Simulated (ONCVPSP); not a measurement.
# An ONCV potential for samarium, from input to tests

Aim: build the potential from the settings below, then test how well it stands in for the atom: other configurations, scattering, ghost states and the plane-wave cutoff that it needs.

Method: ONCVPSP 4.0.1.1 (patched build), PBEsol, scalar-relativistic.

### 1 The design

The settings as typed:

| Item | Value |
| --- | --- |
| element | samarium (Sm, Z = 62) |
| type | optimised norm-conserving Vanderbilt (ONCV) |
| frozen core | [Kr] 4d10 |
| valence charge | 16 |
| reference configuration | 4f5.5 5s2 5p6 5d0.5 6s2 |
| partial waves | 5s+6s: rc 2.70 bohr, ncon 4, nbas 8, qcut 4.4 1/bohr, 2 projectors; 5p: rc 2.10 bohr, ncon 3, nbas 7, qcut 5.6 1/bohr, 2 projectors, debl 3.3 Ha; 5d: rc 3.85 bohr, ncon 4, nbas 8, qcut 3.7 1/bohr, 2 projectors, debl 2.1 Ha; 4f: rc 0.85 bohr, ncon 4, nbas 8, qcut 18.4 1/bohr, 1 projector |
| local potential | polynomial inside 0.60 bohr (lpopt 5, dvloc0 6 Ha) |
| core correction | polynomial model core, fcfact 0.15 |

The nodes and maxima of the atom's own shells, from an earlier all-electron run, set the scale for the radii.

All-electron outer shells of the reference configuration (PBEsol, scalar-relativistic, ld1.x):

```json
{"shell": "4d", "level (eV)": "-131.86", "outermost node (bohr)": "0.28", "outermost maximum (bohr)": "0.59"}
{"shell": "5s", "level (eV)": "-45.01", "outermost node (bohr)": "0.68", "outermost maximum (bohr)": "1.25"}
{"shell": "5p", "level (eV)": "-24.63", "outermost node (bohr)": "0.73", "outermost maximum (bohr)": "1.42"}
{"shell": "4f", "level (eV)": "-5.12", "outermost node (bohr)": "–", "outermost maximum (bohr)": "0.61"}
{"shell": "6s", "level (eV)": "-3.83", "outermost node (bohr)": "1.68", "outermost maximum (bohr)": "3.57"}
{"shell": "5d", "level (eV)": "-2.23", "outermost node (bohr)": "0.83", "outermost maximum (bohr)": "2.09"}
{"shell": "6p", "level (eV)": "-1.27", "outermost node (bohr)": "2.02", "outermost maximum (bohr)": "4.76"}
```

### 2 Generating the potential

Contents of Sm.dat:

```
# ATOM AND REFERENCE CONFIGURATION
# atsym  z   nc   nv     iexc    psfile
  Sm 62.00    9    5  -116133      upf
#
#   n    l    f
    1    0    2.00
    2    0    2.00
    2    1    6.00
    3    0    2.00
    3    1    6.00
    3    2   10.00
    4    0    2.00
    4    1    6.00
    4    2   10.00
    4    3    5.50
    5    0    2.00
    5    1    6.00
    5    2    0.50
    6    0    2.00
#
# PSEUDOPOTENTIAL AND OPTIMIZATION
# lmax
    3
#
#   l,   rc,      ep,       ncon, nbas, qcut
    0    2.70    0.00    4    8    4.40
    1    2.10    0.00    3    7    5.60
    2    3.85    0.00    4    8    3.70
    3    0.85    0.00    4    8   18.40
#
# LOCAL POTENTIAL
# lloc, lpopt,  rc(5),   dvloc0
    4    5    0.60    6.00
#
# VANDERBILT-KLEINMAN-BYLANDER PROJECTORs
# l, nproj, debl
    0    2    1.60
    1    2    3.30
    2    2    2.10
    3    1    1.90
#
# MODEL CORE CHARGE
# icmod, fcfact, rcfact
    1    0.15    0.00
#
# LOG DERIVATIVE ANALYSIS
# epsh1, epsh2, depsh
   -3.00    5.00    0.02
#
# OUTPUT GRID
# rlmax, drl
    6.00    0.01
#
# TEST CONFIGURATIONS
# ncnf
    4
# nvcnf
#   n    l    f
    5
    4    3    6.00
    5    0    2.00
    5    1    6.00
    5    2    0.00
    6    0    2.00
#
    5
    4    3    6.00
    5    0    2.00
    5    1    6.00
    5    2    0.00
    6    0    1.00
#
    5
    4    3    6.00
    5    0    2.00
    5    1    6.00
    5    2    0.00
    6    0    0.00
#
    6
    4    3    6.00
    5    0    2.00
    5    1    6.00
    5    2    0.00
    6    0    0.00
    6    1    1.00
#
```

Launch:

```
$ oncvpsp.x < Sm.dat > Sm.out
```

The output, Sm.out (without the consistency checks and plot data):

```text
ONCVPSP  (Optimized Norm-Conservinng Vanderbilt PSeudopotential)
scalar-relativistic version 4.0.1.1, modified

#   n    l    f        energy (Ha)
    1    0    2.00    -1.7148378E+03
    2    0    2.00    -2.8033055E+02
    2    1    6.00    -2.5010015E+02
    3    0    2.00    -6.1515836E+01
    3    1    6.00    -5.2067348E+01
    3    2   10.00    -3.9271060E+01
    4    0    2.00    -1.2312442E+01
    4    1    6.00    -9.2048182E+00
    4    2   10.00    -4.8457180E+00
    4    3    5.50    -1.8813410E-01
    5    0    2.00    -1.6540513E+00
    5    1    6.00    -9.0509649E-01
    5    2    0.50    -8.2099582E-02
    6    0    2.00    -1.4086919E-01

Reference configufation results
  iterations    33
  all-electron total energy (Ha)   -1.04235008D+04

Begin loop to  construct optimized pseudo wave functions
and semi-local pseudopoentials for all angular momenta

Calculating optimized projector #   1

 for l=   0

    Fraction of norm inside rc  0.987934
    Optimizing pswf for qcut=   4.39 a_B^-1,  ecut=   9.66 Ha
    Residual kinetic energy error=  1.35D-06 Ha

    Energy error per electron        Cutoff
         Ha          eV             Ha
         0.01000     0.27211        2.58
         0.00100     0.02721        3.78
         0.00010     0.00272        6.66
         0.00001     0.00027        8.54

Calculating optimized projector #   2

 for l=   0

    Fraction of norm inside rc  0.131221
    Optimizing pswf for qcut=   4.39 a_B^-1,  ecut=   9.66 Ha
    Residual kinetic energy error=  8.84D-06 Ha

    Energy error per electron        Cutoff
         Ha          eV             Ha
         0.01000     0.27211        2.14
         0.00100     0.02721        4.29
         0.00010     0.00272        7.72
         0.00001     0.00027        9.73

   Wellstate for l =  1  n =  7
     eigenvalue =   2.3949
     asymptotic potential =   2.8949
     half-point radius =  3.3983

Calculating optimized projector #   1

 for l=   1

    Fraction of norm inside rc  0.809829
    Optimizing pswf for qcut=   5.59 a_B^-1,  ecut=  15.63 Ha
    Residual kinetic energy error=  6.49D-06 Ha

    Energy error per electron        Cutoff
         Ha          eV             Ha
         0.01000     0.27211        4.63
         0.00100     0.02721        8.64
         0.00010     0.00272       12.62
         0.00001     0.00027       14.99

Calculating optimized projector #   2

 for l=   1

    Fraction of norm inside rc  0.167281
    Optimizing pswf for qcut=   5.59 a_B^-1,  ecut=  15.63 Ha
    Residual kinetic energy error=  9.42D-05 Ha

    Energy error per electron        Cutoff
         Ha          eV             Ha
         0.01000     0.27211        7.18
         0.00100     0.02721       11.66
         0.00010     0.00272       15.94
         0.00001     0.00027       48.80

   Wellstate for l =  2  n =  9
     eigenvalue =   2.0179
     asymptotic potential =   2.5179
     half-point radius =  7.2274

Calculating optimized projector #   1

 for l=   2

    Fraction of norm inside rc  0.758889
    Optimizing pswf for qcut=   3.70 a_B^-1,  ecut=   6.83 Ha
    Residual kinetic energy error=  4.14D-06 Ha

    Energy error per electron        Cutoff
         Ha          eV             Ha
         0.01000     0.27211        3.71
         0.00100     0.02721        4.86
         0.00010     0.00272        5.74
         0.00001     0.00027        7.05

Calculating optimized projector #   2

 for l=   2

    Fraction of norm inside rc  0.185482
    Optimizing pswf for qcut=   3.70 a_B^-1,  ecut=   6.83 Ha
    Residual kinetic energy error=  7.56D-04 Ha

    Energy error per electron        Cutoff
         Ha          eV             Ha
         0.01000     0.27211        5.37
         0.00100     0.02721        7.12
         0.00010     0.00272       15.01
         0.00001     0.00027       21.21

Calculating optimized projector #   1

 for l=   3

    Fraction of norm inside rc  0.524972
    Optimizing pswf for qcut=  18.41 a_B^-1,  ecut= 169.46 Ha
    Residual kinetic energy error=  7.60D-05 Ha

    Energy error per electron        Cutoff
         Ha          eV             Ha
         0.01000     0.27211      130.85
         0.00100     0.02721      149.90
         0.00010     0.00272      167.23
         0.00001     0.00027      379.44

Construct Vanderbilt / Kleinmman-Bylander projectors

B matrix Hermiticity error, ll=   0
   1   2    1.1318E-04

  Orthonormal projector coefficients  2.6485E+01  8.7096E-01

B matrix Hermiticity error, ll=   1
   1   2   -3.6069E-04

  Orthonormal projector coefficients  1.7493E+01  1.0767E+00

B matrix Hermiticity error, ll=   2
   1   2   -6.3264E-05

  Orthonormal projector coefficients  6.3116E+00 -5.0820E-01

Model core correction analysis
  based on d2Exc/dn_idn_j

d2excae - all-electron derivatives

   -1.880719D-02   -1.287817D-02   -9.920686D-03   -3.477028D-03
   -1.293286D-03
   -1.287770D-02   -2.518334D-02   -2.206709D-02   -7.779942D-03
   -1.528058D-03
   -9.919653D-03   -2.206728D-02   -2.233047D-02   -1.129855D-02
   -2.680883D-03
   -3.494015D-03   -7.791123D-03   -1.136439D-02   -1.529257D-02
   -1.011824D-02
   -1.337923D-03   -1.551159D-03   -2.826001D-03   -1.069178D-02
   -1.175861D-02

d2excps - pseudofunction derivatives with no core correction

   -4.965127D-02   -2.786033D-02   -1.490935D-02   -3.406666D-03
   -2.417873D-03
   -2.786095D-02   -2.671256D-02   -2.156781D-02   -6.680153D-03
   -1.814214D-03
   -1.490869D-02   -2.156783D-02   -2.344188D-02   -1.123245D-02
   -2.663798D-03
   -3.423641D-03   -6.691152D-03   -1.129805D-02   -1.680134D-02
   -1.044038D-02
   -2.462656D-03   -1.837142D-03   -2.808872D-03   -1.101399D-02
   -1.177796D-02

rms 2nd derivative error    7.646663E-03

Polynomial model core charge

d2excps - pseudofunction derivatives with core correction

   -3.151213D-02   -1.911871D-02   -1.174331D-02   -3.198412D-03
   -1.723318D-03
   -1.911855D-02   -2.075986D-02   -1.895895D-02   -6.492433D-03
   -1.370210D-03
   -1.174231D-02   -1.895888D-02   -2.197994D-02   -1.114278D-02
   -2.487950D-03
   -3.215363D-03   -6.503421D-03   -1.120839D-02   -1.681552D-02
   -1.042691D-02
   -1.768000D-03   -1.393285D-03   -2.633022D-03   -1.100052D-02
   -1.174326D-02

rms 2nd derivative error    3.414610E-03

Pseudoatom total energy  -82.344327

Diagnostic tests using Vanderbilt-Kleinman-Bylander pseudopotentials
  1 or more projectors used as specified by nproj input data

   l    rcore       rmatch      e in        delta e   norm test  slope test

   0   2.7069691   2.7891586  -1.6540513   0.0000005   1.0001106   1.0000978
   0   2.7069691   2.7891586  -0.1408692   0.0000003   1.0000180   1.0000153

   1   2.1055624   2.1694918  -0.9050965   0.0000153   1.0000906   1.0001174
   1   2.1055624   2.1694918   2.3949035   0.0001488   1.0001947   1.0001947

   2   3.8526909   3.9696670  -0.0820996  -0.0000002   1.0000054   1.0000064
   2   3.8526909   3.9696670   2.0179004   0.0000123   1.0000180   1.0000180

   3   0.8532436   0.8791499  -0.1881341   0.0001965   1.0000536   0.9998964

 Testing for bound ghosts
   n   l    E NL Schr. Eq   E Basis Diag.   E Cutoff

       0                      -24.515352     36.27  WARNING - GHOST(-)
   1   0       -1.654051       -1.654007     36.27
   2   0       -0.140869       -0.132946     36.27

       1                      -10.741262     50.32  WARNING - GHOST(-)
   2   1       -0.905081       -0.905065     50.32

       2                       -3.670097     23.22  WARNING - GHOST(-)
   3   2       -0.082100       -0.081915     23.22

   4   3       -0.187938       -0.149608    405.83

 Testing for highly-localized positive-energy ghosts
       l    <radius>/rc     E Basis Diag.   E Cutoff

       0        0.352903        0.581404     36.27  WARNING - GHOST(+)

Test configuration 0

   n   l     f        eae           eps        diff
   1   0  2.0000-1714.83777884
   2   0  2.0000 -280.33055002
   2   1  6.0000 -250.10014548
   3   0  2.0000  -61.51583596
   3   1  6.0000  -52.06734776
   3   2 10.0000  -39.27105988
   4   0  2.0000  -12.31244204
   4   1  6.0000   -9.20481824
   4   2 10.0000   -4.84571801
   4   3  5.5000   -0.18813410   -0.18793760    1.97D-04
   5   0  2.0000   -1.65405130   -1.65405083    4.65D-07
   5   1  6.0000   -0.90509649   -0.90508118    1.53D-05
   5   2  0.5000   -0.08209958   -0.08209973   -1.51D-07
   6   0  2.0000   -0.14086919   -0.14086888    3.06D-07

    Total energies and differences
      AE_ref= -1.04235008D+04  AE_tst= -1.04235008D+04  dif=  0.00D+00
      PS_ref= -8.23443271D+01  PS_tst= -8.23443271D+01  dif=  4.83D-13
      PSP excitation error= -4.83D-13

Test configuration 1

   n   l     f        eae           eps        diff
   1   0  2.0000-1714.73071698
   2   0  2.0000 -280.21450617
   2   1  6.0000 -249.98550770
   3   0  2.0000  -61.38553954
   3   1  6.0000  -51.93735562
   3   2 10.0000  -39.14245776
   4   0  2.0000  -12.18882821
   4   1  6.0000   -9.08376851
   4   2 10.0000   -4.72923595
   4   3  6.0000   -0.09220479   -0.09033403    1.87D-03
   5   0  2.0000   -1.59124531   -1.58162956    9.62D-03
   5   1  6.0000   -0.85427839   -0.85395599    3.22D-04
   6   0  2.0000   -0.13233109   -0.13218439    1.47D-04

    Total energies and differences
      AE_ref= -1.04235008D+04  AE_tst= -1.04235353D+04  dif= -3.45D-02
      PS_ref= -8.23443271D+01  PS_tst= -8.23765599D+01  dif= -3.22D-02
      PSP excitation error= -2.26D-03

Test configuration 2

   n   l     f        eae           eps        diff
   1   0  2.0000-1714.95616508
   2   0  2.0000 -280.43888387
   2   1  6.0000 -250.21002372
   3   0  2.0000  -61.60855390
   3   1  6.0000  -52.16039869
   3   2 10.0000  -39.36562733
   4   0  2.0000  -12.41236731
   4   1  6.0000   -9.30750280
   4   2 10.0000   -4.95328144
   4   3  6.0000   -0.31664111   -0.31463088    2.01D-03
   5   0  2.0000   -1.81823721   -1.80763334    1.06D-02
   5   1  6.0000   -1.08067787   -1.07977149    9.06D-04
   6   0  1.0000   -0.30927847   -0.30874473    5.34D-04

    Total energies and differences
      AE_ref= -1.04235008D+04  AE_tst= -1.04233158D+04  dif=  1.85D-01
      PS_ref= -8.23443271D+01  PS_tst= -8.21576029D+01  dif=  1.87D-01
      PSP excitation error= -1.67D-03

Test configuration 3

   n   l     f        eae           eps        diff
   1   0  2.0000-1715.22033636
   2   0  2.0000 -280.70129655
   2   1  6.0000 -250.47262991
   3   0  2.0000  -61.86891563
   3   1  6.0000  -52.42080051
   3   2 10.0000  -39.62621867
   4   0  2.0000  -12.67341177
   4   1  6.0000   -9.56881002
   4   2 10.0000   -5.21499389
   4   3  6.0000   -0.57832354   -0.57653312    1.79D-03
   5   0  2.0000   -2.08300635   -2.07119836    1.18D-02
   5   1  6.0000   -1.34324387   -1.34151810    1.73D-03

    Total energies and differences
      AE_ref= -1.04235008D+04  AE_tst= -1.04229120D+04  dif=  5.89D-01
      PS_ref= -8.23443271D+01  PS_tst= -8.17545157D+01  dif=  5.90D-01
      PSP excitation error= -9.42D-04

Test configuration 4

   n   l     f        eae           eps        diff
   1   0  2.0000-1715.00094427
   2   0  2.0000 -280.48317047
   2   1  6.0000 -250.25433064
   3   0  2.0000  -61.65220122
   3   1  6.0000  -52.20405441
   3   2 10.0000  -39.40935755
   4   0  2.0000  -12.45644895
   4   1  6.0000   -9.35169678
   4   2 10.0000   -4.99765927
   4   3  6.0000   -0.36113791   -0.35945971    1.68D-03
   5   0  2.0000   -1.86456158   -1.85302222    1.15D-02
   5   1  6.0000   -1.12589819   -1.12412457    1.77D-03
   6   1  1.0000   -0.21856188   -0.21856128    6.09D-07

    Total energies and differences
      AE_ref= -1.04235008D+04  AE_tst= -1.04232009D+04  dif=  3.00D-01
      PS_ref= -8.23443271D+01  PS_tst= -8.20434851D+01  dif=  3.01D-01
      PSP excitation error= -8.51D-04
```

It took 9.7 s on 1 thread of Neoverse-N1, shared host.

Partial waves on a coarse radial grid (AE all-electron, PS pseudo):

| r (bohr) | 5p AE | 5p PS | 5s AE | 5s PS |
| --- | --- | --- | --- | --- |
| 0.192 | 0.3042 | 0.0364 | 0.3629 | 0.2276 |
| 0.385 | -0.3422 | 0.1414 | -0.4313 | 0.4400 |
| 0.578 | -0.3692 | 0.2982 | -0.3492 | 0.6194 |
| 0.770 | 0.0951 | 0.4785 | 0.2880 | 0.7530 |
| 0.962 | 0.5329 | 0.6509 | 0.7729 | 0.8343 |
| 1.155 | 0.7961 | 0.7844 | 0.9809 | 0.8610 |
| 1.348 | 0.8975 | 0.8563 | 0.9869 | 0.8363 |
| 1.540 | 0.8898 | 0.8613 | 0.8859 | 0.7701 |
| 1.732 | 0.8206 | 0.8101 | 0.7439 | 0.6754 |
| 1.925 | 0.7226 | 0.7212 | 0.5978 | 0.5659 |
| 2.118 | 0.6171 | 0.6170 | 0.4663 | 0.4553 |
| 2.310 | 0.5163 | 0.5162 | 0.3568 | 0.3545 |
| 2.502 | 0.4255 | 0.4254 | 0.2690 | 0.2688 |
| 2.695 | 0.3465 | 0.3465 | 0.2003 | 0.2002 |
| 2.888 | 0.2799 | 0.2799 | 0.1479 | 0.1479 |
| 3.080 | 0.2251 | 0.2251 | 0.1087 | 0.1087 |
| 3.272 | 0.1802 | 0.1802 | 0.0795 | 0.0795 |
| 3.465 | 0.1436 | 0.1436 | 0.0579 | 0.0579 |
| 3.658 | 0.1141 | 0.1140 | 0.0420 | 0.0420 |
| 3.850 | 0.0905 | 0.0905 | 0.0304 | 0.0304 |
| 4.043 | 0.0715 | 0.0715 | 0.0220 | 0.0220 |
| 4.235 | 0.0565 | 0.0565 | 0.0158 | 0.0158 |
| 4.428 | 0.0445 | 0.0445 | 0.0114 | 0.0114 |
| 4.620 | 0.0350 | 0.0350 | 0.0082 | 0.0082 |
| 4.812 | 0.0275 | 0.0275 | 0.0059 | 0.0059 |
| 5.005 | 0.0215 | 0.0215 | 0.0042 | 0.0042 |

Densities times 4π (e/bohr³); a dash where the program caps the true core:

| r (bohr) | pseudo valence | true core | model core |
| --- | --- | --- | --- |
| 0.192 | 5.343 | – | 33.84 |
| 0.578 | 23.86 | 112.5 | 24.87 |
| 0.962 | 8.677 | 10.19 | 7.466 |
| 1.348 | 4.331 | 0.5927 | 0.5927 |
| 1.732 | 1.977 | 0.03586 | 0.03586 |
| 2.118 | 0.7701 | 0.002276 | 0.002276 |
| 2.502 | 0.3128 | 0.0001541 | 0.0001541 |
| 2.888 | 0.1526 | 1.073e-05 | 1.073e-05 |
| 3.272 | 0.0913 | 7.311e-07 | 7.311e-07 |
| 3.658 | 0.06132 | 1e-07 | 1e-07 |
| 4.043 | 0.04286 | 0 | 0 |
| 4.428 | 0.02997 | 0 | 0 |
| 4.812 | 0.02069 | 0 | 0 |

### 3 The configuration tests of the same run

4 tests are set aside: for configurations with 4f electrons this program's all-electron energy can differ from that of ld1.x by tens of meV, so the printed difference can't be read as the potential's error alone.

### 4 Does it scatter like the atom?

Taken from the files of the generation run. The phase is arctan(r·R′/R) of the radial function R, unwrapped, with energies in Ha. A pole is an energy at which the radial function vanishes at the test radius. The pseudo phase is shifted by a multiple of π to meet the all-electron one at the reference energy. Levels narrower than the energy grid can be missing from the poles. The last column is the largest difference on the grid between −0.5 and +0.5 Ha.

| channel | radius (bohr) | reference (Ha) | poles AE | poles PS | window around the reference with phases within 0.05 rad (Ha) | largest difference near zero (rad) |
| --- | --- | --- | --- | --- | --- | --- |
| s | 2.74 | -0.14 | -1.60, 1.77 | -1.60, 0.58, 1.87 | below 0.5 | 0.013 |
| p | 2.13 | -0.91 | -0.25 | -0.26 | the whole range | 0.001 |
| d | 3.90 | -0.08 | 0.05, 1.42, 3.69 | 0.05, 1.44, 4.00 | below 0.3 | 0.034 |
| f | 0.86 | -0.19 | 3.82 | 3.97 | the whole range | 0.000 |

Phases (rad) along the scan:

| E (Ha) | d AE | d PS | f AE | f PS |
| --- | --- | --- | --- | --- |
| -2.98 | 1.452 | 1.452 | 0.357 | 0.366 |
| -2.54 | 1.441 | 1.441 | 0.148 | 0.156 |
| -2.10 | 1.426 | 1.426 | -0.098 | -0.092 |
| -1.66 | 1.404 | 1.404 | -0.358 | -0.354 |
| -1.22 | 1.369 | 1.369 | -0.601 | -0.599 |
| -0.78 | 1.298 | 1.299 | -0.806 | -0.805 |
| -0.34 | 0.995 | 0.998 | -0.970 | -0.970 |
| 0.10 | -1.661 | -1.656 | -1.098 | -1.098 |
| 0.54 | -3.379 | -3.154 | -1.199 | -1.198 |
| 0.98 | -4.558 | -4.540 | -1.279 | -1.278 |
| 1.42 | -4.712 | -4.706 | -1.345 | -1.343 |
| 1.86 | -4.838 | -4.837 | -1.400 | -1.397 |
| 2.30 | -5.586 | -5.532 | -1.447 | -1.442 |
| 2.74 | -7.648 | -7.613 | -1.488 | -1.482 |
| 3.18 | -7.787 | -7.764 | -1.524 | -1.517 |
| 3.62 | -7.846 | -7.821 | -1.557 | -1.548 |
| 4.06 | -7.895 | -7.859 | -1.587 | -1.576 |
| 4.50 | -7.974 | -7.898 | -1.615 | -1.603 |
| 4.94 | -8.420 | -7.965 | -1.643 | -1.627 |

### 5 Plane-wave cutoff and ghosts

From the same output: the cutoffs (Ha) at which the residual kinetic energy of the hardest occupied pseudo-wave falls to 1 and 0.1 mHa per electron are 150 Ha and 167 Ha.

The program's own ghost test: GHOST(-) flagged for s at -667.1 eV, p at -292.3 eV, d at -99.9 eV; GHOST(+) flagged for s at 15.8 eV.

Cutoff (Ha) at which the first wave of each channel reaches a given error (Ha per electron):

| error | s | p | d | f |
| --- | --- | --- | --- | --- |
| 1.0e-02 | 2.6 | 4.6 | 3.7 | 130.9 |
| 3.2e-03 | 3.1 | 5.5 | 4.4 | 141.1 |
| 1.0e-03 | 3.8 | 8.6 | 4.9 | 149.9 |
| 3.2e-04 | 4.7 | 11.0 | 5.3 | 158.2 |
| 1.0e-04 | 6.7 | 12.6 | 5.7 | 167.2 |
| 3.2e-05 | 7.6 | 13.8 | 6.3 | 261.3 |
| 1.0e-05 | 8.5 | 15.0 | 7.0 | 379.4 |

### 6 Summary of results

```
                                                quantity                                             value
  cutoffs for 1 and 0.1 mHa per electron, occupied waves                                 150 Ha and 167 Ha
                                            bound ghosts  s at -667.10 eV, p at -292.28 eV, d at -99.87 eV
                                          GHOST(+) flags                                        s at 16 eV
largest phase difference near zero energy, channels read                                         0.034 rad
 rms error of d²Exc/dn², without and with the model core                                 7.65 and 3.41 mHa
```

A bound ghost (s, p, d) makes it unfit for use: electrons can fall into a state that the atom doesn't have. By its cutoff, 150 Ha for the looser tolerance, it is very hard. At the looser tolerance the 4f wave is the slowest; 5p needs 9 Ha. Near zero energy the largest phase difference among the channels read is 0.03 rad, in the d channel. The pseudo curves have a pole with no partner nearby in the atom's: s at 0.58 Ha. At positive energy that is a spurious or a displaced resonance. The program also flags highly localised states, GHOST(+) (s). All of this concerns the isolated atom, not yet a solid.
